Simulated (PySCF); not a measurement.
# C₆H₉Cl: a tour of settings, part 2 of 2

PySCF 2.14.0. Atoms count from 0. Earlier steps stand in the parts before.

## (5) Ultraviolet spectrum: KT3/def2-SVP

What the job is given:

```
{"job": {"kind": "uv", "xc": "KT3", "basis": "def2-SVP", "nstates": 25, "ntriplets": 0, "tda": true, "grid": 0, "scf": {"max_cycle": 92}}, "charge": 0, "multiplicity": 1}
C      2.102034     0.064858     0.672410
C      1.319208    -0.471211    -0.528105
C     -0.117071    -0.113845    -0.434343
C     -0.974204     0.585890    -1.181220
C     -2.139844     0.318280    -0.279493
Cl    -2.861448     1.757479     0.487410
C     -1.147190    -0.461753     0.616976
H      3.159741    -0.162024     0.563720
H      1.984686     1.143329     0.747772
H      1.743472    -0.388223     1.593375
H      1.729328    -0.062300    -1.453643
H      1.417477    -1.560471    -0.560416
H     -0.904556     1.145411    -2.094489
H     -2.964225    -0.259067    -0.697187
H     -0.986127    -0.006398     1.591381
H     -1.368880    -1.521010     0.739681
```

With the program's defaults for keys left out, this is: TDA KT3/def2-SVP, vertical, gas phase, core orbitals frozen in the response.

The log of the run:

```text
final grid: 13720 points
cycle   1  E = -700.6938166652  dE =  6.264e-01  |g| = 4.890e-01  |ddm| = 4.521e+00
cycle   2  E = -700.6534371926  dE =  4.038e-02  |g| = 6.298e-01  |ddm| = 1.708e+00
cycle   3  E = -700.7632878686  dE = -1.099e-01  |g| = 8.862e-02  |ddm| = 9.676e-01
cycle   4  E = -700.7648092686  dE = -1.521e-03  |g| = 4.939e-02  |ddm| = 1.989e-01
cycle   5  E = -700.7654397480  dE = -6.305e-04  |g| = 1.365e-02  |ddm| = 6.739e-02
cycle   6  E = -700.7654892227  dE = -4.947e-05  |g| = 2.383e-03  |ddm| = 2.258e-02
cycle   7  E = -700.7654906084  dE = -1.386e-06  |g| = 9.644e-04  |ddm| = 5.522e-03
cycle   8  E = -700.7654908560  dE = -2.476e-07  |g| = 1.984e-04  |ddm| = 1.861e-03
cycle   9  E = -700.7654908645  dE = -8.445e-09  |g| = 7.946e-05  |ddm| = 3.523e-04
cycle  10  E = -700.7654908660  dE = -1.554e-09  |g| = 2.163e-05  |ddm| = 1.401e-04
cycle  11  E = -700.7654908661  dE = -9.936e-11  |g| = 8.773e-06  |ddm| = 4.355e-05
converged SCF energy = -700.7654908661

Static polarisability (au): isotropic 72.636, principal 58.694 65.685 93.529

Singlet excitations
state   eV       nm        f      main configurations
  1   5.8628    211.5   0.01488   H-2->L 0.45, H-1->L 0.29, H->L 0.25
  2   5.8956    210.3   0.00913   H-1->L 0.70, H-2->L 0.19, H->L 0.10
  3   6.7351    184.1   0.17479   H->L+1 0.45, H->L 0.27, H-2->L 0.18
  4   7.0702    175.4   0.00200   H->L+2 0.94
  5   7.3253    169.3   0.00514   H-3->L 0.87
  6   7.3899    167.8   0.11133   H->L+1 0.33, H->L 0.13, H->L+3 0.12
  7   7.5106    165.1   0.01428   H-1->L+2 0.67, H-1->L+1 0.29
  8   7.6581    161.9   0.00143   H-1->L+1 0.38, H-2->L+2 0.25, H->L+3 0.14
  9   7.7023    161.0   0.05006   H->L+3 0.34, H-1->L+1 0.27, H-2->L+2 0.17
 10   7.7843    159.3   0.03057   H-4->L 0.69, H-2->L+2 0.15
 11   7.7994    159.0   0.01136   H-2->L+2 0.31, H-2->L+1 0.27, H-4->L 0.18
 12   7.8538    157.9   0.09974   H-2->L+1 0.47, H->L+3 0.13
 13   8.0935    153.2   0.03609   H->L+4 0.83
 14   8.1426    152.3   0.02106   H-1->L+3 0.93
 15   8.2024    151.2   0.00605   H-5->L 0.88
 16   8.3092    149.2   0.00241   H-2->L+3 0.91
 17   8.4185    147.3   0.01812   H->L+5 0.85, H-6->L 0.10
 18   8.5482    145.0   0.01303   H-1->L+4 0.86, H-6->L 0.11
 19   8.5805    144.5   0.03134   H-6->L 0.51, H->L+6 0.20, H-1->L+4 0.10
 20   8.7190    142.2   0.01184   H-2->L+4 0.48, H->L+6 0.43
 21   8.7659    141.4   0.03933   H-2->L+4 0.40, H->L+6 0.30, H-6->L 0.11
 22   8.8000    140.9   0.01393   H-7->L 0.70, H->L+7 0.16
 23   8.8574    140.0   0.00352   H-1->L+5 0.60, H->L+7 0.21, H-3->L+1 0.16
 24   8.8826    139.6   0.00059   H-1->L+5 0.35, H->L+7 0.34, H-3->L+1 0.14
 25   8.9270    138.9   0.04444   H-3->L+1 0.54, H-8->L 0.23, H->L+7 0.11
```

It took 17 s on 1 thread of Arm Neoverse V1, shared host; peak memory 0.51 GiB.

The run ended normally, but its values are not to be used for the molecule: grid level 0 is too coarse. Its HOMO lies at -6.10 eV, against -7.35 eV in step 3 (PBE0/def2-SVPD), a different level, so the two don't compare directly.

## (6) Nuclear shieldings: PBE0/ANO-RCC-VDZP

Same as in step 5 but for these lines:

```diff
@@ -1,2 +1,2 @@
-{"job": {"kind": "uv", "xc": "KT3", "basis": "def2-SVP", "nstates": 25, "ntriplets": 0, "tda": true, "grid": 0, "scf": {"max_cycle": 92}}, "charge": 0, "multiplicity": 1}
+{"job": {"kind": "nmr", "xc": "PBE0", "basis": "ANO-RCC-VDZP", "pop": true, "grid": 3}, "charge": 0, "multiplicity": 1}
 C      2.102034     0.064858     0.672410
```

Method: GIAO PBE0/ANO-RCC-VDZP NMR shielding, non-relativistic, gas phase.

The log of the run:

```text
coarse grid: 13720 points
cycle   1  E = -693.4385345561  dE =  9.174e-01  |g| = 3.859e-01  |ddm| = 5.421e+00
cycle   2  E = -693.4399677650  dE = -1.433e-03  |g| = 3.955e-01  |ddm| = 7.896e-01
cycle   3  E = -693.4804551607  dE = -4.049e-02  |g| = 4.549e-02  |ddm| = 4.265e-01
cycle   4  E = -693.4807907511  dE = -3.356e-04  |g| = 2.877e-02  |ddm| = 7.375e-02
cycle   5  E = -693.4809827145  dE = -1.920e-04  |g| = 9.450e-03  |ddm| = 3.585e-02
cycle   6  E = -693.4810048900  dE = -2.218e-05  |g| = 1.660e-03  |ddm| = 1.056e-02
cycle   7  E = -693.4810055104  dE = -6.204e-07  |g| = 5.846e-04  |ddm| = 2.112e-03
final grid: 191864 points
cycle   8  E = -693.4783256415  dE = -4.021e-05  |g| = 7.621e-03  |ddm| = 4.823e-02
cycle   9  E = -693.4783195103  dE =  6.131e-06  |g| = 9.064e-03  |ddm| = 1.712e-02
cycle  10  E = -693.4783413025  dE = -2.179e-05  |g| = 1.119e-03  |ddm| = 1.016e-02
cycle  11  E = -693.4783416176  dE = -3.151e-07  |g| = 2.759e-04  |ddm| = 1.386e-03
cycle  12  E = -693.4783416335  dE = -1.593e-08  |g| = 1.089e-04  |ddm| = 3.586e-04
cycle  13  E = -693.4783416364  dE = -2.828e-09  |g| = 3.292e-05  |ddm| = 1.358e-04
cycle  14  E = -693.4783416366  dE = -2.603e-10  |g| = 6.419e-06  |ddm| = 3.765e-05
converged SCF energy = -693.4783416366

GIAO shielding tensors (ppm)
atom      isotropic    diamagn.    paramagn.     s11        s22        s33       span
  0 C      176.784     239.446     -62.663    167.564    173.110    189.677     22.113
  1 C      163.283     243.234     -79.951    151.079    163.628    175.144     24.065
  2 C       30.892     245.392    -214.500    -87.910     33.442    147.143    235.054
  3 C       56.528     252.225    -195.697    -31.748     62.683    138.650    170.399
  4 C      135.148     244.086    -108.938    104.180    133.113    168.150     63.970
  5 Cl     828.978    1156.688    -327.710    653.917    734.994   1098.025    444.108
  6 C      147.244     244.784     -97.539    126.986    146.061    168.686     41.700
  7 H       30.561      27.872       2.689     26.220     27.971     37.493     11.274
  8 H       30.910      30.143       0.768     27.131     29.370     36.230      9.100
  9 H       30.651      30.479       0.172     26.526     29.799     35.629      9.103
 10 H       29.437      30.790      -1.353     25.141     29.035     34.134      8.993
 11 H       29.713      30.617      -0.904     25.541     28.248     35.349      9.808
 12 H       25.571      33.354      -7.784     23.801     25.660     27.251      3.449
 13 H       27.024      29.271      -2.247     21.523     26.713     32.835     11.312
 14 H       29.190      31.661      -2.471     25.883     29.936     31.752      5.869
 15 H       28.914      31.212      -2.298     25.562     27.922     33.258      7.696
```

It took 43 s on 1 thread of Arm Neoverse V1, shared host; peak memory 0.77 GiB.

This run: δ C2 159.5, C3 133.9, C4 55.2, C6 43.1, H12 6.19, H13 4.74 ppm.

## (7) Run by run: NMR shifts

Shifts (ppm) of some atoms, chosen among heavy atoms and hydrogens apart, with basis size and wall time:

```tsv
run	C2	C3	C4	C6	C1	H12	H14	functions	time
PBE0/pcSseg-1	163.1	139.1	56.9	45.1	28.8	6.02	2.67	171	22 s
PBE0/ANO-RCC-VDZP	159.5	133.9	55.2	43.1	27.1	6.19	2.57	147	43 s
```

## (8) Results

The summary covers parts 1 to 2.

| quantity | value |
| --- | --- |
| 13C shifts against TMS (PBE0/pcSseg-1) | 163.1, 139.1, 56.9, 45.1, 28.8, 14.7 ppm |
| 1H shifts against TMS (PBE0/pcSseg-1, means over atoms taken as alike) | 6.02, 4.67, 2.89, 2.67, 2.34, 2.04, 1.14 ppm |
| 35Cl shifts against HCl (PBE0/pcSseg-1) | 159 ppm |
| lowest singlet (PBE0/def2-SVPD) | 6.47 eV (192 nm), f = 0.163 |
| lowest triplet | 4.30 eV |
| largest coupling of the table (PBE0/def2-SVP) | 1J(C,H) C3–H12, 243.3 Hz |
| range of the shift of C3 | 133.9 to 139.1 ppm |
| property runs in this session | 5, of which 0 failed and 1 gave unsound results |

In words: Single values in the summary come from the first run of each kind that ended normally (PBE0/pcSseg-1; PBE0/def2-SVPD; PBE0/def2-SVP), which need not be the best level. H12 (hydrogen on an alkene CH) lies farthest downfield among hydrogen, at 6.02 ppm; a vinylic proton, deshielded by the sp2 carbon and the C=C anisotropy. At PBE0/pcSseg-1: Shielding is most anisotropic at Cl5 (span 437 ppm, paramagnetic term -355 ppm). The first singlet state (HOMO→LUMO 0.76, HOMO−2→LUMO 0.16) lies at 6.47 eV and is bright. The lowest triplet lies 2.17 eV below the lowest singlet (triplets in Tamm-Dancoff, singlets in full TDDFT). Of the pairs tabulated at PBE0/def2-SVP, C3–H12 couples most strongly (243.3 Hz; Fermi contact 242.9 Hz). Couplings across rotatable bonds belong to this one conformer; where others are populated, the observed values are averages. Among the atoms with a shift in every run: Across the 2 runs the shift of C3 moves most, between 133.9 (PBE0/ANO-RCC-VDZP) and 139.1 ppm (PBE0/pcSseg-1). Couplings from bases without tight functions are rough.
